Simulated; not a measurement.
**CH₄AlBOS: geometry optimisation**

Aim: relax CH₄AlBOS at this level.

Method: RKS PBE0-D4/def2-SVP; program: unnamed code.

## (1) Starting geometry

SMILES `BC(=O)[S][AlH2]`, 9 atoms, charge 0, spin multiplicity 1.

Atoms are counted from 1 here; the program's logs count them from 0.

Bond lengths: B1–C2 1.553 Å, B1–H6 1.213 Å, B1–H7 1.213 Å, C2–O3 1.280 Å, C2–S4 1.736 Å, O3–Al5 1.925 Å, S4–Al5 2.438 Å, Al5–H8 1.592 Å, Al5–H9 1.592 Å. Angles: C2–B1–H6 119.5°, C2–B1–H7 118.9°, H6–B1–H7 121.4°, B1–C2–O3 132.4°, B1–C2–S4 107.7°, O3–C2–S4 119.9°, C2–O3–Al5 97.7°, C2–S4–Al5 69.6°, O3–Al5–S4 72.8°, O3–Al5–H8 111.5°, O3–Al5–H9 110.6°, S4–Al5–H8 111.4°, S4–Al5–H9 111.8°, H8–Al5–H9 126.2°.

As a file:

| atom | x (Å) | y (Å) | z (Å) |
| --- | --- | --- | --- |
| B1 | -0.9159 | 0.6941 | 1.6727 |
| C2 | -0.3029 | 0.1126 | 0.3696 |
| O3 | -0.6101 | -0.8986 | -0.3524 |
| S4 | 1.0760 | 1.0825 | -0.0428 |
| Al5 | 0.8349 | -0.7633 | -1.6164 |
| H6 | -1.6964 | 1.6199 | 1.6039 |
| H7 | -0.5346 | 0.2667 | 2.7425 |
| H8 | 0.3234 | -0.2549 | -3.0360 |
| H9 | 1.9141 | -1.9051 | -1.3582 |

## (2) Relaxation

input.yaml reads:

```yaml
crystal:
  periodic: [false, false, false]
  atoms:
    - { symbol: B, position_ang: [-0.91588, 0.694053, 1.672747] }
    - { symbol: C, position_ang: [-0.302886, 0.112575, 0.369564] }
    - { symbol: O, position_ang: [-0.61007, -0.898582, -0.352384] }
    - { symbol: S, position_ang: [1.076026, 1.082538, -0.042823] }
    - { symbol: Al, position_ang: [0.834863, -0.763345, -1.616431] }
    - { symbol: H, position_ang: [-1.696357, 1.619912, 1.603858] }
    - { symbol: H, position_ang: [-0.534623, 0.266676, 2.74253] }
    - { symbol: H, position_ang: [0.323369, -0.254929, -3.036016] }
    - { symbol: H, position_ang: [1.914058, -1.905097, -1.358244] }
basis:
  gaussian: { orbitals: def2-SVP }
hamiltonian:
  xc: pbe0
  dispersion: d4
output:
  forces: true
relax:
  f_tol: 0.003
  max_steps: 120
```

Run with:

```
$ dft run input.yaml --threads 1 --pin off --max-ram 2560MiB --backend cpu --events-out ev --progress --plain --runs-dir out
```

Log:

```text
Warning: RAYON_NUM_THREADS=1 ignored (pool sized by the plan → 1); use --threads N
The last accepted step is kept in <dir> (removed where the run ends without a failure and the disk answers)
Engine: dft, aarch64-unknown-linux-gnu
Functional definition: PBE0
  parameter a = 0.25
  parameter kappa = 0.804
  parameter beta = 0.06672455060314922
  exchange = (1 - a)*pbe_x(kappa = kappa, mu = beta*pi^2/3) + a*exact_x
  correlation = pbe_c(beta = beta)
1033 factors; integrals over basis functions are off by at most 3.4e-4 eV
mean field evaluation 1: about -21235.0947 eV, gradient 3.9e1 eV
mean field evaluation 2: about -21225.3056 eV, gradient 7.9e1 eV
mean field evaluation 4: about -21238.4093 eV, gradient 5.3e0 eV
mean field evaluation 8: about -21238.5124 eV, gradient 2.8e-1 eV
mean field evaluation 16: about -21238.5127 eV, gradient 4.8e-5 eV
mean field -21238.51269281 eV, -780.5009454799 hartree, gradient 4.8e-5 eV, S^2 0.000000; 0 other end points of the search recorded, 0 dependent functions left out
the calculation of the forces begins
reference -21238.51272443 eV, -780.5009466419 hartree; 26, 26 occupied and 72, 72 virtual orbitals, 1033 factors
relax step   1: F+E_penalty+E_count = -21238.70500917 eV  Δ(F+E_penalty+E_count) = +0.000e0 eV  max|allowed force component| = 9.095e-1 eV/Å  Δτ_max = 0.0000 Å  (27 SCF iters, accepted)
these checks for a lower state are left out or cut short: starts, cluster_reference, orbital_swaps, neighbouring_geometries, increment
1033 factors; integrals over basis functions are off by at most 3.3e-4 eV
mean field -21238.53255736 eV, -780.5016754884 hartree, gradient 4.6e-6 eV, S^2 0.000000; 0 other end points of the search recorded, 0 dependent functions left out
the calculation of the forces begins
reference -21238.53258891 eV, -780.5016766480 hartree; 26, 26 occupied and 72, 72 virtual orbitals, 1033 factors
relax step   2: F+E_penalty+E_count = -21238.72525706 eV  Δ(F+E_penalty+E_count) = -2.025e-2 eV  max|allowed force component| = 2.384e-1 eV/Å  Δτ_max = 0.0173 Å  (32 SCF iters, accepted)
these checks for a lower state are left out or cut short: starts, cluster_reference, orbital_swaps, neighbouring_geometries, increment
1033 factors; integrals over basis functions are off by at most 3.3e-4 eV
mean field -21238.53587040 eV, -780.5017972407 hartree, gradient 4.4e-6 eV, S^2 0.000000; 0 other end points of the search recorded, 0 dependent functions left out
the calculation of the forces begins
reference -21238.53590191 eV, -780.5017983986 hartree; 26, 26 occupied and 72, 72 virtual orbitals, 1033 factors
relax step   3: F+E_penalty+E_count = -21238.72860434 eV  Δ(F+E_penalty+E_count) = -3.347e-3 eV  max|allowed force component| = 1.860e-1 eV/Å  Δτ_max = 0.0190 Å  (32 SCF iters, accepted)
these checks for a lower state are left out or cut short: starts, cluster_reference, orbital_swaps, neighbouring_geometries, increment
1033 factors; integrals over basis functions are off by at most 3.3e-4 eV
mean field evaluation 32: about -21238.5045 eV, gradient 7.0e-1 eV
mean field -21238.53769584 eV, -780.5018643242 hartree, gradient 4.3e-6 eV, S^2 0.000000; 0 other end points of the search recorded, 0 dependent functions left out
the calculation of the forces begins
reference -21238.53772734 eV, -780.5018654819 hartree; 26, 26 occupied and 72, 72 virtual orbitals, 1033 factors
relax step   4: F+E_penalty+E_count = -21238.73032061 eV  Δ(F+E_penalty+E_count) = -1.716e-3 eV  max|allowed force component| = 2.117e-1 eV/Å  Δτ_max = 0.0141 Å  (32 SCF iters, accepted)
these checks for a lower state are left out or cut short: starts, cluster_reference, orbital_swaps, neighbouring_geometries, increment
1033 factors; integrals over basis functions are off by at most 3.3e-4 eV
mean field -21238.54053085 eV, -780.5019685090 hartree, gradient 1.4e-5 eV, S^2 0.000000; 0 other end points of the search recorded, 0 dependent functions left out
the calculation of the forces begins
reference -21238.54056226 eV, -780.5019696634 hartree; 26, 26 occupied and 72, 72 virtual orbitals, 1033 factors
relax step   5: F+E_penalty+E_count = -21238.73270775 eV  Δ(F+E_penalty+E_count) = -2.387e-3 eV  max|allowed force component| = 2.743e-1 eV/Å  Δτ_max = 0.0529 Å  (30 SCF iters, accepted)
these checks for a lower state are left out or cut short: starts, cluster_reference, orbital_swaps, neighbouring_geometries, increment
1033 factors; integrals over basis functions are off by at most 3.3e-4 eV
mean field -21238.54335451 eV, -780.5020722766 hartree, gradient 4.5e-6 eV, S^2 0.000000; 0 other end points of the search recorded, 0 dependent functions left out
the calculation of the forces begins
reference -21238.54338588 eV, -780.5020734293 hartree; 26, 26 occupied and 72, 72 virtual orbitals, 1033 factors
relax step   6: F+E_penalty+E_count = -21238.73546498 eV  Δ(F+E_penalty+E_count) = -2.757e-3 eV  max|allowed force component| = 4.304e-2 eV/Å  Δτ_max = 0.0225 Å  (32 SCF iters, accepted)
these checks for a lower state are left out or cut short: starts, cluster_reference, orbital_swaps, neighbouring_geometries, increment
1033 factors; integrals over basis functions are off by at most 3.4e-4 eV
mean field -21238.54366526 eV, -780.5020836964 hartree, gradient 1.9e-5 eV, S^2 0.000000; 0 other end points of the search recorded, 0 dependent functions left out
the calculation of the forces begins
reference -21238.54369660 eV, -780.5020848482 hartree; 26, 26 occupied and 72, 72 virtual orbitals, 1033 factors
relax step   7: F+E_penalty+E_count = -21238.73572046 eV  Δ(F+E_penalty+E_count) = -2.555e-4 eV  max|allowed force component| = 6.547e-3 eV/Å  Δτ_max = 0.0171 Å  (26 SCF iters, accepted)
these checks for a lower state are left out or cut short: starts, cluster_reference, orbital_swaps, neighbouring_geometries, increment
1033 factors; integrals over basis functions are off by at most 3.4e-4 eV
mean field evaluation 64: about -21238.5437 eV, gradient 2.2e-5 eV
mean field -21238.54372440 eV, -780.5020858697 hartree, gradient 2.2e-5 eV, S^2 0.000000; 0 other end points of the search recorded, 0 dependent functions left out
the calculation of the forces begins
reference -21238.54375573 eV, -780.5020870210 hartree; 26, 26 occupied and 72, 72 virtual orbitals, 1033 factors
relax step   8: F+E_penalty+E_count = -21238.73575328 eV  Δ(F+E_penalty+E_count) = -3.282e-5 eV  max|allowed force component| = 1.061e-2 eV/Å  Δτ_max = 0.0087 Å  (25 SCF iters, accepted)
these checks for a lower state are left out or cut short: starts, cluster_reference, orbital_swaps, neighbouring_geometries, increment
1033 factors; integrals over basis functions are off by at most 3.4e-4 eV
mean field -21238.54373391 eV, -780.5020862191 hartree, gradient 1.0e-5 eV, S^2 0.000000; 0 other end points of the search recorded, 0 dependent functions left out
the calculation of the forces begins
reference -21238.54376523 eV, -780.5020873701 hartree; 26, 26 occupied and 72, 72 virtual orbitals, 1033 factors
relax step   9: F+E_penalty+E_count = -21238.73576517 eV  Δ(F+E_penalty+E_count) = -1.189e-5 eV  max|allowed force component| = 1.259e-2 eV/Å  Δτ_max = 0.0050 Å  (25 SCF iters, accepted)
these checks for a lower state are left out or cut short: starts, cluster_reference, orbital_swaps, neighbouring_geometries, increment
1033 factors; integrals over basis functions are off by at most 3.4e-4 eV
mean field -21238.54374412 eV, -780.5020865945 hartree, gradient 1.3e-5 eV, S^2 0.000000; 0 other end points of the search recorded, 0 dependent functions left out
the calculation of the forces begins
reference -21238.54377544 eV, -780.5020877455 hartree; 26, 26 occupied and 72, 72 virtual orbitals, 1033 factors
relax step  10: F+E_penalty+E_count = -21238.73577528 eV  Δ(F+E_penalty+E_count) = -1.012e-5 eV  max|allowed force component| = 7.495e-3 eV/Å  Δτ_max = 0.0056 Å  (25 SCF iters, accepted)
these checks for a lower state are left out or cut short: starts, cluster_reference, orbital_swaps, neighbouring_geometries, increment
1033 factors; integrals over basis functions are off by at most 3.4e-4 eV
mean field -21238.54374076 eV, -780.5020864711 hartree, gradient 2.0e-5 eV, S^2 0.000000; 0 other end points of the search recorded, 0 dependent functions left out
the calculation of the forces begins
reference -21238.54377208 eV, -780.5020876221 hartree; 26, 26 occupied and 72, 72 virtual orbitals, 1033 factors
relax step  11: F+E_penalty+E_count = -21238.73577640 eV  Δ(F+E_penalty+E_count) = -1.123e-6 eV  max|allowed force component| = 7.026e-3 eV/Å  Δτ_max = 0.0040 Å  (24 SCF iters, accepted)
these checks for a lower state are left out or cut short: starts, cluster_reference, orbital_swaps, neighbouring_geometries, increment
1033 factors; integrals over basis functions are off by at most 3.4e-4 eV
mean field -21238.54374300 eV, -780.5020865534 hartree, gradient 2.9e-5 eV, S^2 0.000000; 0 other end points of the search recorded, 0 dependent functions left out
the calculation of the forces begins
reference -21238.54377433 eV, -780.5020877044 hartree; 26, 26 occupied and 72, 72 virtual orbitals, 1033 factors
relax step  12: F+E_penalty+E_count = -21238.73578170 eV  Δ(F+E_penalty+E_count) = -5.295e-6 eV  max|allowed force component| = 4.560e-4 eV/Å  Δτ_max = 0.0009 Å  (21 SCF iters, accepted)
1033 factors; integrals over basis functions are off by at most 3.4e-4 eV
mean field evaluation 96: about -21238.5435 eV, gradient 2.6e-1 eV
mean field -21238.54374300 eV, -780.5020865534 hartree, gradient 2.9e-5 eV, S^2 0.000000; 1 other end points of the search recorded, 0 dependent functions left out
the calculation of the forces begins
reference -21238.54377433 eV, -780.5020877044 hartree; 26, 26 occupied and 72, 72 virtual orbitals, 1033 factors
Total energy: -21238.73581302 eV, -780.5091449963 hartree
Atom 0 at    -0.932643     0.693676     1.675190 Å, force    -0.000009     0.000170     0.000161 eV/Å
Atom 1 at    -0.207222     0.167010     0.396610 Å, force    -0.000454    -0.000222     0.000268 eV/Å
Atom 2 at    -0.554116    -0.833243    -0.301732 Å, force    -0.000255     0.000158     0.000260 eV/Å
Atom 3 at     1.178837     1.054703    -0.065742 Å, force     0.000134     0.000237     0.000001 eV/Å
Atom 4 at     0.831027    -0.759606    -1.615640 Å, force     0.000414     0.000030    -0.000456 eV/Å
Atom 5 at    -1.786035     1.535072     1.558565 Å, force     0.000123    -0.000102    -0.000028 eV/Å
Atom 6 at    -0.586334     0.285903     2.753894 Å, force    -0.000002    -0.000047    -0.000095 eV/Å
Atom 7 at     0.270191    -0.258606    -3.007930 Å, force     0.000029    -0.000129    -0.000065 eV/Å
Atom 8 at     1.874795    -1.931109    -1.410414 Å, force     0.000021    -0.000096    -0.000045 eV/Å
Dipole moment:    -0.182118     0.112165     0.300190 e Å
```

Wall time 67 s (1 thread of Arm Neoverse V1, shared host); peak memory 0.21 GiB.

Relaxation path:

| step | energy from step 1 (eV) | largest force component (eV/Å) |
| --- | --- | --- |
| 1 | 0.0000 | 0.9095 |
| 2 | -0.0202 | 0.2384 |
| 3 | -0.0236 | 0.1860 |
| 4 | -0.0253 | 0.2117 |
| 5 | -0.0277 | 0.2743 |
| 6 | -0.0305 | 0.0430 |
| 7 | -0.0307 | 0.0065 |
| 8 | -0.0307 | 0.0106 |
| 9 | -0.0308 | 0.0126 |
| 10 | -0.0308 | 0.0075 |
| 11 | -0.0308 | 0.0070 |
| 12 | -0.0308 | 0.0005 |

Bonds that changed most:

| bond | before (Å) | after (Å) | change (Å) |
| --- | --- | --- | --- |
| S4–Al5 | 2.438 | 2.411 | -0.026 |
| C2–S4 | 1.736 | 1.710 | -0.026 |
| O3–Al5 | 1.925 | 1.911 | -0.014 |
| C2–O3 | 1.280 | 1.268 | -0.012 |
| Al5–H8 | 1.592 | 1.582 | -0.010 |
| Al5–H9 | 1.592 | 1.582 | -0.010 |
| B1–H7 | 1.213 | 1.204 | -0.009 |
| B1–H6 | 1.213 | 1.204 | -0.009 |

## (3) Outcome

| quantity | value |
| --- | --- |
| energy gained | 0.0308 eV |
| root mean square move | 0.084 Å |
| dipole moment | 1.77 D |

Bond lengths: B1–C2 1.562 Å, B1–H6 1.204 Å, B1–H7 1.204 Å, C2–O3 1.268 Å, C2–S4 1.710 Å, O3–Al5 1.911 Å, S4–Al5 2.411 Å, Al5–H8 1.582 Å, Al5–H9 1.582 Å. Angles: C2–B1–H6 119.1°, C2–B1–H7 119.1°, H6–B1–H7 121.8°, B1–C2–O3 126.1°, B1–C2–S4 115.0°, O3–C2–S4 118.8°, C2–O3–Al5 98.6°, C2–S4–Al5 70.5°, O3–Al5–S4 72.0°, O3–Al5–H8 111.1°, O3–Al5–H9 111.1°, S4–Al5–H8 112.2°, S4–Al5–H9 112.2°, H8–Al5–H9 125.6°. No frequencies were computed here.
